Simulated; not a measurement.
# KHf3: candidate structures, part 4 of 4

Aim: relax 2 candidate structures of KHf3 by the same steps and rank them by energy.

DFT PBE, scalar-relativistic, plane waves, PAW. Earlier steps stand in the parts before.

## 10. Coarse relaxation (candidate B)

The input, input.yaml:

```yaml
crystal:
  lattice:
    - [4.5335347521, 0.0, 0.0]
    - [0.0, 4.5335347521, 0.0]
    - [0.0, 0.0, 4.5335347521]
  atoms:
    - { symbol: K, position: [0.0, 0.0, 0.0] }
    - { symbol: Hf, position: [0.0, 0.5, 0.5] }
    - { symbol: Hf, position: [0.5, 0.0, 0.5] }
    - { symbol: Hf, position: [0.5, 0.5, 0.0] }
basis:
  ecutwfc: 420
kpoints:
  mp_grid: { grid: [4, 4, 4] }
hamiltonian:
  xc: pbe
scf:
  occupations: { method: gaussian, width: 0.1 }
  lower_state_search: "off"
output:
  forces: true
  stress: true
  eigenvalues: true
relax:
  adjacent_minimum: "off"
  f_tol: 0.04
  max_steps: 70
  cell: { stress_tol: 0.4 }
```

Launch:

```sh
> dft run input.yaml --threads 1 --pin off --max-ram 2560MiB --backend cpu --events-out ev --progress --plain --runs-dir out
```

Output:

```text
Warning: RAYON_NUM_THREADS=1 ignored (pool sized by the plan → 1); use --threads N
Engine: dft, aarch64-unknown-linux-gnu
Pseudopotentials: kind: paw
Pseudopotential: K, paw, valence charge 9, recommended cutoff 420 eV (normal), K.paw
Pseudopotential: Hf, paw, valence charge 26, recommended cutoff 420 eV (normal), Hf.paw
Functional definition: PBE
  parameter kappa = 0.804
  parameter beta = 0.06672455060314922
  exchange = pbe_x(kappa = kappa, mu = beta*pi^2/3)
  correlation = pbe_c(beta = beta)
Crystal: 4 atoms, lattice volume = 93.177 Å³
Basis set: ecut = 420 eV, 1839 PW (Γ), exchange–correlation on 64×64×64 points (8 copies of the dense FFT grid, shifted against one another)
Bands: 53, of which v1, the nominal top of the filled ones, is band 44 counted from 1 (43 counted from 0)
Symmetry: 48 space group operations
Space group: Pm-3m (ITA 221), of the structure as read, at distance tolerance 4.5e-5 Å
k-points: 10 of 64
Non-local potential: K, projectors of the file, l = 0: 3, l = 1: 2, l = 2: 2
Non-local potential: Hf, projectors of the file, l = 0: 3, l = 1: 2, l = 2: 2, l = 3: 3
PAW form: soft (Blöchl's): semilocal exchange-correlation on the pseudo side does not see the compensation charge
PAW one-centre angular grid: K, 110 points (default); XC on 64 Gauss nodes
PAW one-centre angular grid: Hf, 590 points (default); XC on 64 Gauss nodes
Initial density: superposition of atomic densities (neutral atoms: chi_scale 0, normalization atom), corrected by the library's trained network
Initial wavefunctions: pseudopotential atomic-orbital guess
Functional: x = pbe(κ = 0.804, μ = 0.2195149727645171), c = pbe(β = 0.06672455060314922)
SCF iter   1: F=—  HF=-48697.612942 eV  |F-HF|=—  |Δ(HF+E_count)|=         —  Δρ=4.13e-3  dr2=3.94e-2  ethr=1.77e-3  ⟨swp⟩=5.4  Hψ=1655  notcnv=0
preconditioner: auto → Resta (q_TF=auto, 2.697 Å⁻¹)  ε∞=5.1  [insulator: Δε(μ)=0.166 eV  Ē_g=17.052 eV  σ=0.100 eV  W_gap=0.56  n_scr=26 (ndim 8)  ℏωp=34.6 eV  f_vac=0.000  D(μ)=3.53/eV (n_scr^D=26)  ε∞_Penn≈5.1]
SCF iter   2: F=—  HF=-48697.604135 eV  |F-HF|=—  |Δ(HF+E_count)|=   8.81e-3  Δρ=2.00e-3  dr2=1.04e-2  ethr=4.53e-5  ⟨swp⟩=2.0  Hψ=667  notcnv=0
preconditioner: auto → Kerker (q_TF=auto, 2.697 Å⁻¹)  [metal: Δε(μ)=0.119 eV  Ē_g=17.059 eV  σ=0.100 eV  W_gap=0.48  n_scr=26 (ndim 8)  ℏωp=34.6 eV  f_vac=0.000  D(μ)=3.67/eV (n_scr^D=26)]
SCF iter   3: F=—  HF=-48697.601282 eV  |F-HF|=—  |Δ(HF+E_count)|=   2.85e-3  Δρ=5.14e-4  dr2=3.00e-4  ethr=1.20e-5  ⟨swp⟩=2.0  Hψ=819  notcnv=0
SCF iter   4: F=—  HF=-48697.601207 eV  |F-HF|=—  |Δ(HF+E_count)|=   7.46e-5  Δρ=1.55e-4  dr2=3.59e-5  ethr=3.45e-7  ⟨swp⟩=2.9  Hψ=941  notcnv=0
SCF iter   5: F=—  HF=-48697.601342 eV  |F-HF|=—  |Δ(HF+E_count)|=   1.35e-4  Δρ=1.04e-4  dr2=8.75e-6  ethr=4.12e-8  ⟨swp⟩=2.2  Hψ=977  notcnv=0
SCF iter   6: F=—  HF=-48697.601328 eV  |F-HF|=—  |Δ(HF+E_count)|=   1.38e-5  Δρ=4.17e-5  dr2=9.90e-7  ethr=1.01e-8  ⟨swp⟩=2.3  Hψ=980  notcnv=0
SCF iter   7: F=-48697.601329 eV  HF=-48697.601329 eV  |F-HF|=6.69e-10  |Δ(HF+E_count)|=   4.70e-7  Δρ=6.25e-6  dr2=3.41e-8  ethr=1.15e-10  ⟨swp⟩=7.9  Hψ=2680  notcnv=0
SCF 1 converged in 7 iterations: F = -48697.601329 eV  dr2 = 3.41e-8
relax step   1: F+E_penalty+E_count = -48697.60132862 eV  Δ(F+E_penalty+E_count) = +0.000e0 eV  max|allowed force component| = 6.988e-29 eV/Å  Δτ_max = 0.0000 Å  P = +5.300 GPa  Ω = 93.177 Å³  (7 SCF iters, dr2 threshold 1.00e-7 eV, accepted)
Crystal: 4 atoms, lattice volume = 105.749 Å³
Basis set: ecut = 420 eV, 2103 PW (Γ), exchange–correlation on 64×64×64 points (8 copies of the dense FFT grid, shifted against one another)
Initial density: handed on by an earlier stage of this run
Initial wavefunctions: those handed on with the density
iter 1 solved again at ethr=3.97e-5 eV; its pass at ethr=3.10e-3 eV (dr2=3.45e-2 eV) is discarded
SCF iter   1: F=—  HF=-48697.673355 eV  |F-HF|=—  |Δ(HF+E_count)|=         —  Δρ=3.79e-3  dr2=3.45e-2  ethr=3.97e-5  ⟨swp⟩=2.0  Hψ=2694  notcnv=0
preconditioner: auto → Resta (q_TF=auto, 2.641 Å⁻¹)  ε∞=4.6  [insulator: Δε(μ)=0.178 eV  Ē_g=17.110 eV  σ=0.100 eV  W_gap=0.58  n_scr=26 (ndim 8)  ℏωp=32.5 eV  f_vac=0.000  D(μ)=3.53/eV (n_scr^D=26)  ε∞_Penn≈4.6]
SCF iter   2: F=—  HF=-48697.665503 eV  |F-HF|=—  |Δ(HF+E_count)|=   7.85e-3  Δρ=2.19e-3  dr2=1.30e-2  ethr=3.97e-5  ⟨swp⟩=2.0  Hψ=685  notcnv=0
SCF iter   3: F=—  HF=-48697.662130 eV  |F-HF|=—  |Δ(HF+E_count)|=   3.37e-3  Δρ=6.86e-4  dr2=5.54e-4  ethr=1.49e-5  ⟨swp⟩=2.0  Hψ=845  notcnv=0
SCF iter   4: F=—  HF=-48697.661740 eV  |F-HF|=—  |Δ(HF+E_count)|=   3.90e-4  Δρ=5.11e-4  dr2=2.06e-4  ethr=6.37e-7  ⟨swp⟩=2.0  Hψ=965  notcnv=0
SCF iter   5: F=—  HF=-48697.661699 eV  |F-HF|=—  |Δ(HF+E_count)|=   4.13e-5  Δρ=1.00e-4  dr2=1.18e-5  ethr=2.37e-7  ⟨swp⟩=2.0  Hψ=961  notcnv=0
SCF iter   6: F=—  HF=-48697.661697 eV  |F-HF|=—  |Δ(HF+E_count)|=   1.52e-6  Δρ=5.44e-5  dr2=2.58e-6  ethr=1.35e-8  ⟨swp⟩=2.0  Hψ=784  notcnv=0
SCF iter   7: F=-48697.661697 eV  HF=-48697.661697 eV  |F-HF|=1.02e-7  |Δ(HF+E_count)|=   9.97e-8  Δρ=1.18e-5  dr2=9.16e-8  ethr=4.60e-10  ⟨swp⟩=4.4  Hψ=2404  notcnv=0
SCF 2 converged in 7 iterations: F = -48697.661697 eV  dr2 = 9.16e-8
relax step   2: F+E_penalty+E_count = -48697.66169712 eV  Δ(F+E_penalty+E_count) = -6.037e-2 eV  max|allowed force component| = 4.865e-29 eV/Å  Δτ_max = 0.0000 Å  P = -2.946 GPa  Ω = 105.749 Å³  energy of the carried Pulay correction = -2.100e-3 eV  (7 SCF iters, dr2 threshold 4.00e-7 eV, accepted)
Crystal: 4 atoms, lattice volume = 100.886 Å³
Basis set: ecut = 420 eV, 1935 PW (Γ), exchange–correlation on 64×64×64 points (8 copies of the dense FFT grid, shifted against one another)
iter 1 solved again at ethr=4.46e-6 eV; its pass at ethr=3.10e-3 eV (dr2=3.88e-3 eV) is discarded
SCF iter   1: F=—  HF=-48697.714236 eV  |F-HF|=—  |Δ(HF+E_count)|=         —  Δρ=1.30e-3  dr2=3.90e-3  ethr=4.46e-6  ⟨swp⟩=2.1  Hψ=2692  notcnv=0
preconditioner: auto → Resta (q_TF=auto, 2.662 Å⁻¹)  ε∞=4.8  [insulator: Δε(μ)=0.204 eV  Ē_g=17.033 eV  σ=0.100 eV  W_gap=0.61  n_scr=26 (ndim 8)  ℏωp=33.3 eV  f_vac=0.000  D(μ)=3.60/eV (n_scr^D=26)  ε∞_Penn≈4.8]
SCF iter   2: F=—  HF=-48697.713363 eV  |F-HF|=—  |Δ(HF+E_count)|=   8.73e-4  Δρ=7.54e-4  dr2=1.49e-3  ethr=4.46e-6  ⟨swp⟩=2.0  Hψ=548  notcnv=0
SCF iter   3: F=—  HF=-48697.712988 eV  |F-HF|=—  |Δ(HF+E_count)|=   3.75e-4  Δρ=2.26e-4  dr2=5.13e-5  ethr=1.71e-6  ⟨swp⟩=2.0  Hψ=843  notcnv=0
SCF iter   4: F=—  HF=-48697.713067 eV  |F-HF|=—  |Δ(HF+E_count)|=   7.90e-5  Δρ=1.69e-4  dr2=2.20e-5  ethr=5.89e-8  ⟨swp⟩=2.0  Hψ=964  notcnv=0
SCF iter   5: F=—  HF=-48697.713059 eV  |F-HF|=—  |Δ(HF+E_count)|=   8.04e-6  Δρ=3.39e-5  dr2=1.66e-6  ethr=2.53e-8  ⟨swp⟩=2.0  Hψ=960  notcnv=0
SCF iter   6: F=-48697.713059 eV  HF=-48697.713059 eV  |F-HF|=1.07e-7  |Δ(HF+E_count)|=   2.47e-7  Δρ=1.77e-5  dr2=3.23e-7  ethr=4.60e-10  ⟨swp⟩=5.2  Hψ=2162  notcnv=0
SCF 3 converged in 6 iterations: F = -48697.713059 eV  dr2 = 3.23e-7
relax step   3: F+E_penalty+E_count = -48697.71305909 eV  Δ(F+E_penalty+E_count) = -5.136e-2 eV  max|allowed force component| = 3.359e-29 eV/Å  Δτ_max = 0.0000 Å  P = -0.289 GPa  Ω = 100.886 Å³  energy of the carried Pulay correction = -1.320e-3 eV  (6 SCF iters, dr2 threshold 4.00e-7 eV, accepted)
Initial wavefunctions: pseudopotential atomic-orbital guess (no wavefunctions were taken with the density)
iter 1 solved again at ethr=1.89e-8 eV; its pass at ethr=3.10e-3 eV (dr2=1.64e-5 eV) is discarded
SCF iter   1: F=—  HF=-48697.714137 eV  |F-HF|=—  |Δ(HF+E_count)|=         —  Δρ=1.08e-4  dr2=2.08e-6  ethr=1.89e-8  ⟨swp⟩=4.1  Hψ=3290  notcnv=0
preconditioner: auto → Resta (q_TF=auto, 2.662 Å⁻¹)  ε∞=4.8  [insulator: Δε(μ)=0.183 eV  Ē_g=17.052 eV  σ=0.100 eV  W_gap=0.59  n_scr=26 (ndim 8)  ℏωp=33.3 eV  f_vac=0.000  D(μ)=3.58/eV (n_scr^D=26)  ε∞_Penn≈4.8]
SCF iter   2: F=—  HF=-48697.714249 eV  |F-HF|=—  |Δ(HF+E_count)|=   1.13e-4  Δρ=5.56e-5  dr2=8.73e-7  ethr=2.39e-9  ⟨swp⟩=3.0  Hψ=1074  notcnv=0
SCF iter   3: F=—  HF=-48697.714249 eV  |F-HF|=—  |Δ(HF+E_count)|=   1.30e-7  Δρ=3.56e-5  dr2=2.55e-7  ethr=1.00e-9  ⟨swp⟩=2.0  Hψ=917  notcnv=0
SCF iter   4: F=—  HF=-48697.714249 eV  |F-HF|=—  |Δ(HF+E_count)|=   1.95e-7  Δρ=2.61e-6  dr2=5.42e-9  ethr=2.93e-10  ⟨swp⟩=3.0  Hψ=874  notcnv=0
iter 5 did not close the SCF: its close was put off for the readings that it lacked (scf_convergence_deferred on its scf_iter line)
SCF iter   5: F=-48697.714249 eV  HF=-48697.714249 eV  |F-HF|=3.64e-11  |Δ(HF+E_count)|=  6.40e-10  Δρ=3.36e-7  dr2=1.41e-10  ethr=6.23e-12  ⟨swp⟩=2.2  Hψ=946  notcnv=0
SCF iter   6: F=-48697.714249 eV  HF=-48697.714249 eV  |F-HF|=2.18e-11  |Δ(HF+E_count)|=    0.00e0  Δρ=7.36e-8  dr2=3.12e-12  ethr=1.00e-12  ⟨swp⟩=3.5  Hψ=1731  notcnv=0
SCF 4 converged in 6 iterations: F = -48697.714249 eV  dr2 = 3.12e-12
relax step   4: F+E_penalty+E_count = -48697.71424949 eV  Δ(F+E_penalty+E_count) = -1.190e-3 eV  max|allowed force component| = 1.302e-29 eV/Å  Δτ_max = 0.0000 Å  P = -0.293 GPa  Ω = 100.886 Å³  stress off target by 2.93e-1 GPa  SCF on the basis re-selected at this cell (its energy is not comparable with the rows above)  (6 SCF iters)
basis re-selected at this cell: Δ(F+E_penalty+E_count) = -1.190e-3 eV, ΔP = -0.004 GPa vs the last step (what re-selecting the basis moved, of the pressure what is left beyond the Pulay correction that the steps carried, after the strain that the cell walked since its last selection, with what the two solves' SCF thresholds leave and, on support functions, any second-order correction that the steps lacked; it is no measure of the basis error at this ecutwfc). This SCF's stress stands 2.93e-1 GPa from its target on what of the cell is left free (relax.cell.stress_tol is 4.00e-1 GPa) and its largest allowed force component is 1.30e-29 eV/Å (relax.f_tol is 4.00e-2 eV/Å): within both
SCF converged after 6 iterations
Free energy (F): -48697.714249 eV
Harris-Foulkes:  -48697.714249 eV  (|F-HF|=2.18e-11)
Internal energy: -48697.696334 eV  (E = F + TS)
E sigma→0 (E₀):  -48697.705292 eV
Entropy (-TS):   -0.017915 eV (-4.479 meV/atom)
Fermi energy:    14.975413 eV
--- Per-component energies (eV) ---
  E_band       = -300.683818
  E_kinetic    = 1523.332689
  E_local      = -18077.371852  (includes V_loc(G=0)·N_el)
  E_nonlocal   = -3720.067491
  E_hartree    = 8346.145404
  E_xc         = -1032.506089
  E_vxc        = -959.533287  (∫ρ·V_xc dr)
  E_paw        = -21563.514407  (= ΣΔE_a)
  E_vpaw       = 4240.665511  (= ΣTr[D̂ρ^β])
  E_aug_tail   = -0.000008  (compensation charges beyond the density's cutoff)
  E_ewald      = -14173.714581
  E_smearing   = -0.017915  (= −TS)
  E_closure    = 0.000000  (closes the sum)
  Σ components = -48697.714249   (vs F -48697.714249, Δ=0.00e0)
--- Forces (eV/Å), atoms counted from 1 ---
  atom   1  K     -0.00000000     0.00000000    -0.00000000
  atom   2  Hf     0.00000000     0.00000000     0.00000000
  atom   3  Hf    -0.00000000     0.00000000     0.00000000
  atom   4  Hf    -0.00000000    -0.00000000     0.00000000
  max |Σ_I F_I| component: 2.12e-29 eV/Å
--- Stress (GPa, compression-positive) ---
       -0.293337       0.000000      -0.000000
        0.000000      -0.293337       0.000000
       -0.000000       0.000000      -0.293337
  P = ⅓ Tr σ = -0.2933 GPa (-2.933 kbar)
--- Band table (eV; the first three rows and the last of 10) ---
  k-point 0: bands = ["-47.2449", "-47.2096", "-47.2096", "-16.0451", "-16.0451", "-16.0451", "-15.8883", "-15.8883", "-15.8883", "-15.6196", "-15.6196", "-15.6196", "-15.0786", "1.2537", "1.2537", "1.2537", "2.7392", "2.7392", "2.7392", "2.7420", "2.7420", "2.7420", "2.7732", "2.8069", "2.8069", "2.8069", "2.8132", "2.8132", "2.8196", "2.8196", "2.8196", "2.8322", "2.8322", "2.8322", "2.8394", "2.8394", "2.8394", "8.9575", "12.7293", "12.7293", "12.7962", "13.6767", "13.6767", "13.6767", "17.0387", "17.0387", "17.0387", "17.7199", "17.7199", "17.7199", "19.0969", "19.0969", "20.1339"]
  k-point 1: bands = ["-47.2404", "-47.2141", "-47.2096", "-16.0191", "-16.0181", "-16.0181", "-15.8981", "-15.8981", "-15.8911", "-15.6696", "-15.6377", "-15.6377", "-15.0587", "1.1866", "1.2457", "1.2457", "2.7340", "2.7384", "2.7384", "2.7417", "2.7417", "2.7426", "2.7779", "2.8071", "2.8071", "2.8077", "2.8077", "2.8131", "2.8181", "2.8212", "2.8212", "2.8304", "2.8316", "2.8316", "2.8361", "2.8362", "2.8362", "9.5970", "12.6626", "13.2194", "13.3138", "13.9328", "14.0614", "14.0614", "16.4875", "16.5153", "16.5875", "16.5875", "17.4621", "17.4621", "18.2156", "18.6525", "19.3122"]
  k-point 2: bands = ["-47.2331", "-47.2214", "-47.2096", "-15.9848", "-15.9790", "-15.9790", "-15.9190", "-15.9190", "-15.8939", "-15.7261", "-15.6570", "-15.6570", "-15.0406", "1.1216", "1.2377", "1.2377", "2.7292", "2.7366", "2.7366", "2.7421", "2.7421", "2.7432", "2.7857", "2.7993", "2.8070", "2.8070", "2.8090", "2.8131", "2.8167", "2.8264", "2.8264", "2.8275", "2.8275", "2.8286", "2.8323", "2.8331", "2.8331", "10.8335", "11.7842", "13.7542", "14.2848", "14.3214", "15.0247", "15.0247", "15.2550", "15.2550", "15.8378", "16.3073", "16.8157", "16.9874", "17.7619", "17.7619", "19.3734"]
  k-point 9: bands = ["-47.2213", "-47.2213", "-47.2213", "-16.0784", "-16.0784", "-16.0784", "-16.0306", "-15.7660", "-15.7660", "-15.7660", "-15.5666", "-15.5666", "-15.0720", "1.2097", "1.2097", "1.2097", "2.7299", "2.7299", "2.7299", "2.7449", "2.7449", "2.7449", "2.7925", "2.7925", "2.7935", "2.7935", "2.7935", "2.8045", "2.8159", "2.8159", "2.8159", "2.8438", "2.8439", "2.8439", "2.8473", "2.8473", "2.8473", "12.0078", "12.0078", "12.0078", "13.3954", "15.2559", "15.8579", "15.8579", "15.8579", "16.3288", "16.3288", "16.3288", "16.8718", "16.8718", "16.8718", "17.6539", "17.6539"]
--- Relaxed structure (3 steps of the walk, 3 accepted, 1 SCFs on fresh bases) ---
  F+E_penalty+E_count = -48697.71424949 eV   max|allowed force component| = 1.302e-29 eV/Å   (the final SCF, on the basis selected at the relaxed cell)
  cell:  # Å, volume = 100.8859 Å³
    - [4.65525507410315, -6.419766481290786e-35, 2.311115933264683e-33]
    - [-6.419766481290786e-35, 4.65525507410315, -2.5679065925163143e-34]
    - [2.311115933264683e-33, -2.5679065925163143e-34, 4.65525507410315]
  atoms:
    - { symbol: K, position: [-6.198023202203847e-47, 3.097635718211541e-36, -7.080310213029826e-36] }
    - { symbol: Hf, position: [2.818163110321211e-47, 0.5, 0.5] }
    - { symbol: Hf, position: [0.5, -7.5228296013334e-36, 0.5] }
    - { symbol: Hf, position: [0.5, 0.5, -1.0620465319569529e-35] }
```

It took 14 s on 1 thread of Arm Neoverse V1, shared host; peak memory 0.37 GiB.

The steps of the relaxation:

```csv
step,energy from step 1 (eV/cell),largest force component (eV/Å),pressure (GPa),volume (Å³)
1,0.0000,0.0000,5.30,93.18
2,-0.0604,0.0000,-2.95,105.75
3,-0.1117,0.0000,-0.29,100.89
4,-0.1129,0.0000,-0.29,100.89
```

Step 1 is the start. Step 4 repeats the geometry before it on a plane-wave basis chosen anew for that cell, so its energy need not be comparable with the rows above.

|  | before | after | change |
| --- | --- | --- | --- |
| a (Å) | 4.534 | 4.655 | +2.7 % |
| b (Å) | 4.534 | 4.655 | +2.7 % |
| c (Å) | 4.534 | 4.655 | +2.7 % |
| volume (Å³/atom) | 23.29 | 25.22 | +8.3 % |
| shortest distance (Å) | 3.206 | 3.292 | +2.7 % |
| space group (0.01 Å) | Pm-3m | Pm-3m | same |

The run keeps the 48 symmetry operations of the start, so it could not have lowered the symmetry.

## 11. The relaxation (candidate B)

The input, input.yaml:

```yaml
crystal:
  lattice:
    - [4.6552550741, 0.0, 0.0]
    - [0.0, 4.6552550741, 0.0]
    - [0.0, 0.0, 4.6552550741]
  atoms:
    - { symbol: K, position: [0.0, 0.0, 0.0] }
    - { symbol: Hf, position: [0.0, 0.5, 0.5] }
    - { symbol: Hf, position: [0.5, 0.0, 0.5] }
    - { symbol: Hf, position: [0.5, 0.5, 0.0] }
basis:
  ecutwfc: 420
kpoints:
  mp_grid: { grid: [10, 10, 10] }
hamiltonian:
  xc: pbe
scf:
  occupations: { method: gaussian, width: 0.1 }
output:
  forces: true
  stress: true
  eigenvalues: true
relax:
  adjacent_minimum: "off"
  f_tol: 0.01
  max_steps: 80
  cell: { stress_tol: 0.05 }
```

Launch:

```sh
> dft run input.yaml --threads 1 --pin off --max-ram 2560MiB --backend cpu --events-out ev --progress --plain --runs-dir out
```

Output, shortened:

```text
Warning: RAYON_NUM_THREADS=1 ignored (pool sized by the plan → 1); use --threads N
[...]
Pseudopotentials: kind: paw
Pseudopotential: K, paw, valence charge 9, recommended cutoff 420 eV (normal), K.paw
Pseudopotential: Hf, paw, valence charge 26, recommended cutoff 420 eV (normal), Hf.paw
Functional definition: PBE
[...]
Crystal: 4 atoms, lattice volume = 100.886 Å³
[...]
  cell:  # Å, volume = 100.3074 Å³
    - [4.6463398499611035, -1.705250471592865e-35, -1.444447458290427e-34]
    - [-4.915133712238258e-35, 4.6463398499611035, -4.012354050806742e-36]
    - [-2.0864241064195054e-34, -4.012354050806742e-36, 4.6463398499611035]
  atoms:
    - { symbol: K, position: [-1.050437929247591e-36, 1.7507298818862849e-37, 1.646172090421468e-47] }
    - { symbol: Hf, position: [2.3432846110819287e-36, 0.5, 0.5] }
    - { symbol: Hf, position: [0.5, 6.733576468286907e-38, 0.5] }
    - { symbol: Hf, position: [0.5, 0.5, 5.386861175209509e-38] }
```

Run time: 68 s. Hardware: 1 thread of Arm Neoverse V1, shared host; peak memory 0.5 GiB.

The steps of the relaxation:

| step | energy from step 1 (eV/cell) | largest force component (eV/Å) | pressure (GPa) | volume (Å³) |
| --- | --- | --- | --- | --- |
| 1 | 0.0000 | 0.0000 | -0.35 | 100.89 |
| 2 | -0.0006 | 0.0000 | 0.18 | 100.00 |
| 3 | -0.0007 | 0.0000 | 0.00 | 100.31 |
| 4 | -0.0006 | 0.0000 | 0.00 | 100.31 |

Step 1 is the start. Step 4 repeats the geometry before it on a plane-wave basis chosen anew for that cell, so its energy need not be comparable with the rows above.

|  | before | after | change |
| --- | --- | --- | --- |
| a (Å) | 4.655 | 4.646 | -0.2 % |
| b (Å) | 4.655 | 4.646 | -0.2 % |
| c (Å) | 4.655 | 4.646 | -0.2 % |
| volume (Å³/atom) | 25.22 | 25.08 | -0.6 % |
| shortest distance (Å) | 3.292 | 3.285 | -0.2 % |
| space group (0.01 Å) | Pm-3m | Pm-3m | same |

Forces and stress were held to the start's 48 operations: a distortion of lower symmetry was not tested.

## 12. Changed: hubbard.sites [{species: Hf, l: d, u_eff: 5.0}], hubbard.double_counting fll, occupations.method fermi_dirac, occupations.width 0.001, lower_state_search light

The input, input.yaml:

```yaml
crystal:
  lattice:
    - [4.64633985, 0.0, 0.0]
    - [0.0, 4.64633985, 0.0]
    - [0.0, 0.0, 4.64633985]
  atoms:
    - { symbol: K, position: [0.0, 0.0, 0.0] }
    - { symbol: Hf, position: [0.0, 0.5, 0.5] }
    - { symbol: Hf, position: [0.5, 0.0, 0.5] }
    - { symbol: Hf, position: [0.5, 0.5, 0.0] }
basis:
  ecutwfc: 420
kpoints:
  mp_grid: { grid: [10, 10, 10] }
hamiltonian:
  xc: pbe
  hubbard: { sites: [{ species: Hf, l: d, u_eff: 5.0 }], double_counting: fll }
scf:
  occupations: { method: fermi_dirac, width: 0.001 }
  lower_state_search: light
output:
  forces: true
  eigenvalues: true
  stress: true
```

Launch:

```sh
> dft run input.yaml --threads 1 --pin off --max-ram 2560MiB --backend cpu --events-out ev --progress --plain --runs-dir out
```

Output, shortened:

```text
Warning: RAYON_NUM_THREADS=1 ignored (pool sized by the plan → 1); use --threads N
K: projections on atomic orbitals take those of the free atom [Ne] 3s2 3p6 4s1, of charge +0.00 (hamiltonian.pseudopotentials.projection_atoms); the dataset's partial waves leave at most 2.3e-7 of an orbital's norm unspanned inside its sphere
[...]
  atom   1  K     -0.00000000     0.00000000     0.00000000
  atom   2  Hf     0.00000000     0.00000000    -0.00000000
  atom   3  Hf     0.00000000    -0.00000000    -0.00000000
  atom   4  Hf    -0.00000000     0.00000000     0.00000000
[...]
--- Stress (GPa, compression-positive) ---
        6.775676       0.000000       0.000000
        0.000000       6.775676       0.000000
       -0.000000       0.000000       6.775676
  P = ⅓ Tr σ = 6.7757 GPa (67.757 kbar)
--- Band table (eV; the first three rows and the last of 56) ---
[...]
Occupation matrices written to <dir>
```

Run time: 26 s. Hardware: 1 thread of Arm Neoverse V1, shared host; peak memory 0.66 GiB.

| run | ending | energy change | pressure (GPa) | gap (eV) | force (eV/Å) | cycles | time |
| --- | --- | --- | --- | --- | --- | --- | --- |
| step 11 | converged | 0 | 0.0 | 0.00 | 0.00 | - | 68 s |
| variant | converged | +3.77 eV/atom (σ→0) (U changed: no physical gain or loss) | 6.8 | 0.00 | 0.00 | 10 | 26 s |

The U term adds an energy of its own, so the shift says nothing about which run is better.

## 13. Ranking

The summary covers parts 1 to 4.

Formation energies count from the elements, computed with the same settings in runs not shown here.

| candidate | start | space group at the end | atoms | volume (Å³/atom) | energy above the lowest (meV/atom) | gap on the mesh (eV) | formation energy (eV/atom) |
| --- | --- | --- | --- | --- | --- | --- | --- |
| B | Cu3Au (L1_2) type (Pm-3m, No. 221) | Pm-3m | 4 | 25.08 | 0.0 | 0.00 | +1.043 |
| A | BiF3 (D0_3) type (Fm-3m, No. 225) | Fm-3m | 4 | 25.17 | 95.0 | 0.00 | +1.138 |

In words: The lowest is B, in Pm-3m; A follows 95 meV/atom higher. Other structures, not tried here, may lie lower. The lowest formation energy here, +1.04 eV/atom, is positive, so the elements lie lower than the structures tried; another structure of the compound can lie lower. Spin-orbit coupling is left out for Hf.
